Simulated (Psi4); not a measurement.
**CAM-B3LYP/cc-pVDZ run of C3H10Si (trimethylsilane)**

What is the energy change on altering one bond length of C3H10Si (trimethylsilane) at CAM-B3LYP/cc-pVDZ? 

Program for the calculation: Psi4 1.11.

**1. The molecule**

C3H10Si has 14 atoms, charge 0, and is taken as a singlet. SMILES: `C[SiH](C)C`. Geometry: relaxed at PBE0-D4/def2-TZVP.

Bond lengths: C1–Si2 1.874 Å, Si2–C3 1.874 Å, Si2–C4 1.874 Å, C1–H5 1.093 Å, C1–H6 1.093 Å, C1–H7 1.094 Å, Si2–H8 1.494 Å, C3–H9 1.094 Å, C3–H10 1.093 Å, C3–H11 1.093 Å, C4–H12 1.093 Å, C4–H13 1.094 Å, C4–H14 1.093 Å. Some angles: C1–Si2–C3 110.3°, C1–Si2–C4 110.3°, C3–Si2–C4 110.3°, C1–Si2–H8 108.6°, C3–Si2–H8 108.6°, C4–Si2–H8 108.6°, Si2–C1–H5 111.2°, Si2–C1–H6 111.1°, Si2–C1–H7 110.9°, Si2–C3–H9 110.9°.

**2. The energy at CAM-B3LYP/cc-pVDZ**

input.json reads:

```json
{
 "schema_name": "qcschema_input",
 "schema_version": 1,
 "molecule": {
  "schema_name": "qcschema_molecule",
  "schema_version": 2,
  "symbols": ["C", "Si", "C", "C", "H", "H", "H", "H", "H", "H", "H", "H", "H", "H"],
  "geometry": [-1.80808996, 2.0458175, -1.96229161, -0.64023921, -0.02759, 0.65932544, 2.34212656, 1.29276164, 2.03674682, -0.09694295, -3.31968188, -0.52458797, -3.5679919, 1.31751705, -2.7607009, -2.16543717, 3.96596822, -1.29087192, -0.41876331, 2.15674443, -3.48824545, -2.60687719, -0.11206076, 2.68416699, 3.83425431, 1.38611411, 0.61000359, 3.02696331, 0.11999761, 3.59274731, 2.04430572, 3.20138503, 2.76712596, -1.83076667, -4.12716186, -1.30353308, 1.3358474, -3.33971298, -2.01388113, 0.55161106, -4.56009811, 0.99399594],
  "molecular_charge": 0,
  "molecular_multiplicity": 1,
  "fix_symmetry": "c1",
  "fix_com": true,
  "fix_orientation": true
 },
 "driver": "energy",
 "model": {
  "method": "cam-b3lyp",
  "basis": "cc-pVDZ"
 },
 "keywords": {
  "puream": true,
  "e_convergence": 1e-09,
  "d_convergence": 1e-08,
  "scf_type": "pk",
  "dft_radial_points": 99,
  "dft_spherical_points": 590,
  "scf_properties": ["DIPOLE", "LOWDIN_CHARGES", "MAYER_INDICES"]
 }
}
```

Started as:

```console
$ psi4 --qcschema input.json -n 1 --memory 1600MB
```

stdout:

```text
[...]
  Running in c1 symmetry.
[...]
  Nuclear repulsion =  175.332631918618233
[...]
  Multiplicity = 1
[...]
  Nalpha       = 21
  Nbeta        = 21
[...]
    Number of basis functions: 110
[...]
   @RKS iter   1:  -409.38427915263713   -3.91691e-01   7.82467e-03 ADIIS/DIIS
[...]
   @RKS iter  10:  -409.77319409935888   -1.59162e-12   6.75710e-09 DIIS
[...]
    Orbital Energies [Eh]
    ---------------------
    Doubly Occupied:
       1A    -66.190496     2A    -10.233049     3A    -10.233046
       4A    -10.233041     5A     -5.338336     6A     -3.697282
       7A     -3.696849     8A     -3.696848     9A     -0.795406
      10A     -0.756385    11A     -0.756373    12A     -0.547230
      13A     -0.484231    14A     -0.472264    15A     -0.472248
      16A     -0.453139    17A     -0.453123    18A     -0.442564
      19A     -0.364824    20A     -0.360692    21A     -0.360674
[...]
  @RKS Final Energy:  -409.77319409935888
   => Energetics <=
    Nuclear Repulsion Energy =            175.3326319186182332
    One-Electron Energy =                -909.5233554712422119
    Two-Electron Energy =                 354.5286215702653863
    DFT Exchange-Correlation Energy =     -30.1110921170003571
    Empirical Dispersion Energy =           0.0000000000000000
    VV10 Nonlocal Energy =                  0.0000000000000000
    Total Energy =                       -409.7731940993588751
[...]
 Multipole Moments:
 ------------------------------------------------------------------------------------
     Multipole            Electronic (a.u.)      Nuclear  (a.u.)        Total (a.u.)
 ------------------------------------------------------------------------------------
 L = 1.  Multiply by 2.5417464519 to convert [e a0] to [Debye]
 Dipole X            :          6.3038590           -6.1376415            0.1662175
 Dipole Y            :          0.2711762           -0.2641837            0.0069925
 Dipole Z            :         -6.4915486            6.3205669           -0.1709817
 Magnitude           :                                                    0.2385622
[...]
```

The result, in JSON:

```text
{
 "driver": "energy",
 "model": {
  "method": "cam-b3lyp",
  "basis": "cc-pVDZ"
 },
 "success": true,
 "return_result": -409.7731940993589,
 "properties": {
  "calcinfo_nbasis": 110,
  "calcinfo_nmo": 110,
  "calcinfo_nalpha": 21,
  "calcinfo_nbeta": 21,
  "calcinfo_natom": 14,
  "nuclear_repulsion_energy": 175.33263191861823,
  "return_energy": -409.7731940993589,
  "scf_one_electron_energy": -909.5233554712422,
  "scf_two_electron_energy": 354.5286215702654,
  "scf_xc_energy": -30.111092117000357,
  "scf_dipole_moment": [0.16621749744720837, 0.00699250055401146, -0.17098173352397605],
  "scf_total_energy": -409.7731940993589,
  "scf_iterations": 10
 }
}
```

It took 33 s on 1 thread of AMD EPYC 9R45 (Zen 5), shared host; peak memory 0.82 GiB.

**3. The distorted shape: energy and gradient at CAM-B3LYP/cc-pVDZ**

c3h10si.xyz reads:

```xyz
14
C3H10Si
C     -1.049487     1.247157    -1.246466
Si    -0.338800    -0.014600     0.348900
C      1.239400     0.684100     1.077800
C     -0.051300    -1.756700    -0.277600
H     -1.980787     0.861757    -1.668966
H     -1.238587     2.263257    -0.891166
H     -0.314287     1.305857    -2.053966
H     -1.379500    -0.059300     1.420400
H      2.029000     0.733500     0.322800
H      1.601800     0.063500     1.901200
H      1.081800     1.694100     1.464300
H     -0.968800    -2.184000    -0.689800
H      0.706900    -1.767300    -1.065700
H      0.291900    -2.413100     0.526000
```

calc.py reads:

```python
import psi4

psi4.set_memory('1600 MB')
psi4.set_num_threads(1)
psi4.set_output_file('psi4.out', False)

with open('c3h10si.xyz') as f:
    atoms = ''.join(f.readlines()[2:])
mol = psi4.geometry('0 1\n' + atoms + 'symmetry c1')

psi4.set_options({
    'basis': 'cc-pVDZ',
    'puream': True,
    'e_convergence': 1e-09,
    'd_convergence': 1e-08,
    'scf_type': 'pk',
    'dft_radial_points': 99,
    'dft_spherical_points': 590,
})

result, w = psi4.gradient('cam-b3lyp', return_wfn=True)
psi4.oeprop(w, 'MULLIKEN_CHARGES', 'WIBERG_LOWDIN_INDICES', 'QUADRUPOLE', title='CAM-B3LYP')
print('gradient / Eh bohr^-1')
print(result.np.round(6))
print(f'energy = {w.energy():.10f} Eh')
```

Started as:

```console
$ python calc.py
```

psi4.out:

```text
[...]
  Running in c1 symmetry.
[...]
  Nuclear repulsion =  169.593818874540688
[...]
  Multiplicity = 1
[...]
  Nalpha       = 21
  Nbeta        = 21
[...]
    Number of basis functions: 110
[...]
   @RKS iter   1:  -409.38102171208504   -6.06452e-01   7.67960e-03 ADIIS/DIIS
[...]
   @RKS iter  10:  -409.75676656971683   -2.87059e-11   7.18290e-09 DIIS
[...]
  @RKS Final Energy:  -409.75676656971683
   => Energetics <=
    Nuclear Repulsion Energy =            169.5938188745406876
    One-Electron Energy =                -897.9348406074695959
    Two-Electron Energy =                 348.6389453876639664
    DFT Exchange-Correlation Energy =     -30.0546902244519067
    Empirical Dispersion Energy =           0.0000000000000000
    VV10 Nonlocal Energy =                  0.0000000000000000
    Total Energy =                       -409.7567665697168309
[...]
  -Total Gradient:
     Atom            X                  Y                   Z
    ------   -----------------  -----------------  -----------------
       1       -0.016720004877     0.029123170153    -0.036559473442
       2        0.018236379257    -0.029597965269     0.035917349470
       3        0.001428904166    -0.001816624535     0.002790083249
       4        0.001066562912    -0.002426280022     0.002504113021
       5        0.004376998348     0.004556964488    -0.000321355516
       6       -0.000098020180    -0.003847374891    -0.004985528172
       7       -0.005473706579     0.001819987623     0.001928757359
       8        0.002201057224    -0.001300568742     0.000242399242
       9       -0.003851808591    -0.000346561353     0.003595845648
      10       -0.001076246167     0.003870821959    -0.004228964254
      11        0.000696824137    -0.005004818416    -0.001892872395
      12        0.004493553836     0.002156105862     0.002085413119
[...]
 Multipole Moments:
 ------------------------------------------------------------------------------------
     Multipole            Electronic (a.u.)      Nuclear  (a.u.)        Total (a.u.)
 ------------------------------------------------------------------------------------
 L = 1.  Multiply by 2.5417464519 to convert [e a0] to [Debye]
 Dipole X            :         -0.5877442            0.8461646            0.2584204
 Dipole Y            :         -0.3195336            0.1891214           -0.1304122
 Dipole Z            :          1.1350749           -1.1464110           -0.0113361
 Magnitude           :                                                    0.2896842
 L = 2.  Multiply by 1.3450342976 to convert [e a0^2] to [Debye ang]
 Quadrupole XX       :       -147.7959659          121.0298791          -26.7660868
 Quadrupole XY       :         11.8733430          -11.7080809            0.1652621
[...]
```

On the terminal:

```text
gradient / Eh bohr^-1
[[-1.6720e-02  2.9123e-02 -3.6559e-02]
 [ 1.8236e-02 -2.9598e-02  3.5917e-02]
 [ 1.4290e-03 -1.8170e-03  2.7900e-03]
 [ 1.0670e-03 -2.4260e-03  2.5040e-03]
 [ 4.3770e-03  4.5570e-03 -3.2100e-04]
 [-9.8000e-05 -3.8470e-03 -4.9860e-03]
 [-5.4740e-03  1.8200e-03  1.9290e-03]
 [ 2.2010e-03 -1.3010e-03  2.4200e-04]
 [-3.8520e-03 -3.4700e-04  3.5960e-03]
 [-1.0760e-03  3.8710e-03 -4.2290e-03]
 [ 6.9700e-04 -5.0050e-03 -1.8930e-03]
 [ 4.4940e-03  2.1560e-03  2.0850e-03]
 [-3.5680e-03  1.4000e-04  3.8330e-03]
 [-1.7140e-03  2.6740e-03 -4.9100e-03]]
energy = -409.7567665697 Eh
```

Wall time 52 s (1 thread of AMD EPYC 9R45 (Zen 5), shared host); peak memory 0.82 GiB.

**4. Summary of results**

Level: CAM-B3LYP/cc-pVDZ.

| quantity | value |
| --- | --- |
| first shape: total energy | -409.77319 Eh |
| first shape: dipole moment | 0.61 D |
| first shape: HOMO energy | -9.81 eV |
| first shape: LUMO energy | 2.63 eV |
| first shape: HOMO–LUMO gap | 12.44 eV |
| distorted shape: total energy | -409.75677 Eh |
| distorted shape: dipole moment | 0.74 D |
| distorted shape: HOMO energy | -9.15 eV |
| distorted shape: LUMO energy | 2.59 eV |
| distorted shape: HOMO–LUMO gap | 11.74 eV |
| distorted shape: largest force on an atom | 2.570 eV/Å |
| energy change with the C1–Si2 bond stretched from 1.874 to 2.155 Å | 0.447 eV |

In words: With the C1–Si2 bond stretched from 1.874 to 2.155 Å the energy rises by 0.45 eV (43.1 kJ/mol). The first shape isn't relaxed at this level, so the change isn't measured from a minimum. Mulliken charges (distorted shape) run from -0.25 on C1 to +0.36 on Si2.
